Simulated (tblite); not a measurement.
**CH3BBrF (SMILES CB(F)Br): GFN1-xTB**

Aim: the solvation energy at fixed shape (GBSA, thf) of CH3BBrF at GFN1-xTB, from 2 runs. 

The results are computed with tblite 0.8.0.

6 further runs of the same task are left out: 2 that didn't finish, 4 set aside as unsound or not needed.

## (1) The structure to begin with

The species is CH3BBrF (7 atoms), meant as a singlet with charge 0. SMILES: `CB(F)Br`. The shape is that of a PBE0-D4/def2-TZVP optimisation.

Bond lengths: C1–B2 1.552 Å, B2–F3 1.318 Å, B2–Br4 1.925 Å, C1–H5 1.088 Å, C1–H6 1.096 Å, C1–H7 1.095 Å. Angles: C1–B2–F3 120.7°, C1–B2–Br4 123.2°, F3–B2–Br4 116.1°, B2–C1–H5 113.9°, B2–C1–H6 109.2°, B2–C1–H7 109.4°, H5–C1–H6 108.9°, H5–C1–H7 109.1°, H6–C1–H7 106.0°.

## (2) Energy and forces at GFN1-xTB

The input, input.xyz:

```xyz
7
start geometry
C     -0.030200     0.733400    -0.071900
B      0.132700    -0.795400     0.136500
F      1.023100    -1.268700     0.985300
Br    -0.923700    -2.104500    -0.798900
H     -0.783100     0.999600    -0.810600
H     -0.288900     1.202500     0.883700
H      0.931400     1.165100    -0.369800
```

The input, run.py:

```python
"""GFN1-xTB energy and gradient"""
import json
import numpy as np
from tblite.interface import Calculator
from tblite.interface import symbols_to_numbers

symbols = list(map(str, np.loadtxt("input.xyz", skiprows=2, usecols=0, dtype=str, ndmin=1)))
numbers = np.array(symbols_to_numbers(symbols))
positions = np.loadtxt("input.xyz", skiprows=2, usecols=(1, 2, 3), ndmin=2) / 0.52917721

calc = Calculator("GFN1-xTB", numbers, positions, charge=0, uhf=0)
calc.set("verbosity", 0)
sp = calc.singlepoint()

print(f"Total energy: {sp.get('energy') * 2625.4996:.8f} kJ/mol")
eps = np.atleast_2d(sp.get("orbital-energies")) * 27.211386
occ = np.atleast_2d(sp.get("orbital-occupations"))
filled = occ.sum(axis=0) if eps.shape[0] == 1 else occ[0]
homo = np.nonzero(filled > 0.5)[0].max()
print("  MO   occupation   energy/eV")
for i in range(max(0, homo - 4), min(eps.shape[1], homo + 5)):
    print(f"{i + 1:4d} {filled[i]:10.4f} {eps[0, i]:12.4f}")
mu = sp.get("dipole") * 2.541746
print(f"Dipole moment: {np.linalg.norm(mu):.4f} D, components " + " ".join(f"{c:.4f}" for c in mu))
q = sp.get("charges")
g = sp.get("gradient")
print("atom     charge      dE/dx        dE/dy        dE/dz   (Eh/bohr)")
for i, s in enumerate(symbols):
    print(f"{s:<2}{i + 1:<3} {q[i]:9.4f} {g[i, 0]:12.7f} {g[i, 1]:12.7f} {g[i, 2]:12.7f}")
print(f"gradient norm {np.linalg.norm(g):.6f} Eh/bohr")
out = {k: np.asarray(sp.get(k)).tolist() for k in ("energy", "gradient", "charges", "dipole", "orbital-energies", "orbital-occupations")}
out.update(symbols=symbols, positions=(positions * 0.529177210903).tolist())
json.dump(out, open("results.json", "w"))
```

Command:

```sh
$ python run.py
```

The program printed:

```text
Total energy: -37406.25410208 kJ/mol
  MO   occupation   energy/eV
   8     2.0000     -14.3244
   9     2.0000     -14.0330
  10     2.0000     -12.6351
  11     2.0000     -12.1652
  12     2.0000     -11.8503
  13     0.0000      -6.8861
  14     0.0000      -4.9952
  15     0.0000      -3.8235
  16     0.0000      -2.5892
Dipole moment: 1.9776 D, components -0.0741 1.9717 -0.1329
atom     charge      dE/dx        dE/dy        dE/dz   (Eh/bohr)
C 1     -0.2009   -0.0055164   -0.0050382   -0.0052543
B 2      0.4475    0.0062977   -0.0055646    0.0062134
F 3     -0.2880   -0.0079866    0.0017010   -0.0075298
Br4     -0.1182    0.0049243    0.0072750    0.0043044
H 5      0.0420   -0.0007584    0.0012789   -0.0006995
H 6      0.0589    0.0004614    0.0001984    0.0025334
H 7      0.0587    0.0025778    0.0001495    0.0004325
gradient norm 0.020687 Eh/bohr
```

Run time: 0.14 s. Hardware: 1 thread of Intel Xeon Platinum 8375C at 2.90GHz (Ice Lake), shared host.

## (3) Energy and forces at GFN1-xTB (GBSA thf)

The input, job.py:

```python
import json
import numpy as np
from tblite.interface import Calculator
from tblite.interface import symbols_to_numbers

geometry = """
C     -0.030200     0.733400    -0.071900
B      0.132700    -0.795400     0.136500
F      1.023100    -1.268700     0.985300
Br    -0.923700    -2.104500    -0.798900
H     -0.783100     0.999600    -0.810600
H     -0.288900     1.202500     0.883700
H      0.931400     1.165100    -0.369800
"""
lines = [l.split() for l in geometry.strip().splitlines()]
symbols = [l[0] for l in lines]
numbers = np.array(symbols_to_numbers(symbols))
positions = np.array([l[1:4] for l in lines], float) / 0.529177210903

calc = Calculator("GFN1-xTB", numbers, positions, charge=0, uhf=0)
calc.set("verbosity", 0)
calc.set("guess", 0)  # sad
calc.set("mixer-damping", 0.1)
calc.add("gbsa-solvation", "thf")
res = calc.singlepoint()

print(f"Energy: {res.get('energy'):.8f} Eh")
eps = np.atleast_2d(res.get("orbital-energies")) * 27.211386
occ = np.atleast_2d(res.get("orbital-occupations"))
filled = occ.sum(axis=0) if eps.shape[0] == 1 else occ[0]
homo = np.nonzero(filled > 0.5)[0].max()
print("  MO   occupation   energy/eV")
for i in range(max(0, homo - 4), min(eps.shape[1], homo + 5)):
    print(f"{i + 1:4d} {filled[i]:10.4f} {eps[0, i]:12.4f}")
mu = res.get("dipole") * 2.541746
print(f"|mu|: {np.linalg.norm(mu):.4f} D, components " + " ".join(f"{c:.4f}" for c in mu))
q = res.get("charges")
g = res.get("gradient")
print("atom     charge      dE/dx        dE/dy        dE/dz   (Eh/bohr)")
for i, s in enumerate(symbols):
    print(f"{s:<2}{i + 1:<3} {q[i]:9.4f} {g[i, 0]:12.7f} {g[i, 1]:12.7f} {g[i, 2]:12.7f}")
print(f"gradient norm {np.linalg.norm(g):.6f} Eh/bohr")
out = {k: np.asarray(res.get(k)).tolist() for k in ("energy", "gradient", "charges", "dipole", "orbital-energies", "orbital-occupations")}
out.update(symbols=symbols, positions=(positions * 0.529177210903).tolist())
json.dump(out, open("results.json", "w"))
```

Command:

```sh
$ python job.py
```

The program printed:

```text
Energy: -14.25414115 Eh
  MO   occupation   energy/eV
   8     2.0000     -14.1716
   9     2.0000     -13.9409
  10     2.0000     -12.6314
  11     2.0000     -12.1775
  12     2.0000     -11.8535
  13     0.0000      -6.8967
  14     0.0000      -4.9991
  15     0.0000      -3.5924
  16     0.0000      -2.5573
|mu|: 2.1462 D, components -0.1394 2.1324 -0.1987
atom     charge      dE/dx        dE/dy        dE/dz   (Eh/bohr)
C 1     -0.2107   -0.0056150   -0.0031954   -0.0053562
B 2      0.4455    0.0101806   -0.0108953    0.0099857
F 3     -0.3047   -0.0115131    0.0042360   -0.0108842
Br4     -0.1191    0.0049396    0.0080057    0.0042687
H 5      0.0537   -0.0012205    0.0014089   -0.0011508
H 6      0.0679    0.0003621    0.0002493    0.0028103
H 7      0.0674    0.0028665    0.0001907    0.0003266
gradient norm 0.028097 Eh/bohr
```

Wall time 0.14 s (1 thread of Intel Xeon Platinum 8375C at 2.90GHz (Ice Lake), shared host).

## (4) Summary of results

Level: GFN1-xTB.

```
                                        quantity         value
                         gas phase: total energy  -14.24729 Eh
                        gas phase: dipole moment        1.98 D
                          gas phase: HOMO energy     -11.85 eV
                          gas phase: LUMO energy      -6.89 eV
                        gas phase: HOMO–LUMO gap       4.96 eV
             gas phase: largest force on an atom    0.571 eV/Å
                         GBSA, thf: total energy  -14.25414 Eh
                        GBSA, thf: dipole moment        2.15 D
                          GBSA, thf: HOMO energy     -11.85 eV
                          GBSA, thf: LUMO energy      -6.90 eV
                        GBSA, thf: HOMO–LUMO gap       4.96 eV
             GBSA, thf: largest force on an atom    0.923 eV/Å
energy change from gas to solvent at fixed shape     -0.186 eV
```

The solvent model (GBSA, thf) lowers the energy by 0.19 eV (−4.3 kcal/mol) at the same shape. The largest force (GBSA, thf) is 0.92 eV/Å: the shape isn't a stationary point for this species at this level. The largest force (gas phase) is 0.57 eV/Å: the shape isn't a stationary point for this species at this level. Mulliken charges (gas phase) run from -0.29 on F3 to +0.45 on B2.
